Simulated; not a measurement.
# CHGeSi+ (singlet): inputs that go wrong

2 inputs are run for CHGeSi+ (singlet) as typed; the log has to tell whether the result can be used and what must change.

Computed with an electronic-structure code, Gaussian basis. Level: the settings change from run to run.

34 further runs of the same task are left out: 21 that didn't finish, 13 set aside as unsound or not needed.

**1. The system**

The geometry is a PBE0/def2-TZVP stationary point (not a proven minimum) of the parent state, kept for this charge and spin. No spin-orbit coupling is included. 

4 atoms, charge 1, spin multiplicity 1.

Atoms are counted from 1 here; the program's logs count them from 0.

Bond lengths: C1–Ge2 1.786 Å, C1–Si3 1.694 Å, Ge2–H4 1.574 Å. Angles: Ge2–C1–Si3 163.7°, C1–Ge2–H4 113.2°.

Coordinates:

```tsv
atom	x (Å)	y (Å)	z (Å)
C1	-0.00003	0.14267	-0.67121
Ge2	0.00000	0.41281	1.09421
Si3	0.00000	0.36766	-2.34993
H4	0.00003	-0.92314	1.92693
```

**2. Try 1**

Contents of in.yaml:

```yaml
crystal:
  periodic: [false, false, false]
  atoms:
    - {symbol: C, position_ang: [-0.000030, 0.142670, -0.671212]}
    - {symbol: Ge, position_ang: [-0.000001, 0.412807, 1.094214]}
    - {symbol: Si, position_ang: [0.000004, 0.367660, -2.349928]}
    - {symbol: H, position_ang: [0.000028, -0.923136, 1.926926]}
basis:
  gaussian: {orbitals: STO-3G}
total_charge: 1
magnetization: {spin_polarized: false}
correlation: {method: sc_nevpt2, electrons: outside_noble_gas}
output: {forces: true}
```

The run is started by

```bash
dft run in.yaml --threads 1 --pin off --events-out ev --progress --plain --max-ram 2393MiB
```

What it wrote:

```text
Error: this correlation method needs an active space: name one as the reference
```

Wall time 0.03 s (1 thread of Intel Xeon at 2.50GHz, shared host).

**Diagnosis.** The run was refused. This method needs an active space and has none. Fix: add an active_space block.

**3. Try 2**

Contents of in.yaml:

```yaml
crystal:
  periodic: [false, false, false]
  atoms:
    - {symbol: C, position_ang: [-0.000030, 0.142670, -0.671212]}
    - {symbol: Ge, position_ang: [-0.000001, 0.412807, 1.094214]}
    - {symbol: Si, position_ang: [0.000004, 0.367660, -2.349928]}
    - {symbol: H, position_ang: [0.000028, -0.923136, 1.926926]}
basis:
  gaussian: {orbitals: STO-3G}
total_charge: 1
hamiltonian: {xc: r2scan}
correlation: {active_space: {window: {electrons: 2, orbitals: 2}}}
scf: {lower_state_search: off}
```

Same command.

What it wrote:

```text
Error: invalid value for `correlation.active_space`: it starts from restricted Hartree–Fock orbitals; set hamiltonian.xc: hf without magnetization.spin_polarized
```

It took 0.03 s on 1 thread of Intel Xeon at 2.50GHz, shared host.

**Diagnosis.** The run was refused. An active space is asked on a functional's orbitals. Cure: start from Hartree-Fock.

**4. Summary**

```tsv
try	level	ended	cause	time
1	'sc_nevpt2'/STO-3G	refused	this method needs an active space and has none	0.03 s
2	CASSCF(2,2)/STO-3G	refused	an active space is asked on a functional's orbitals	0.03 s
```

2 refused.
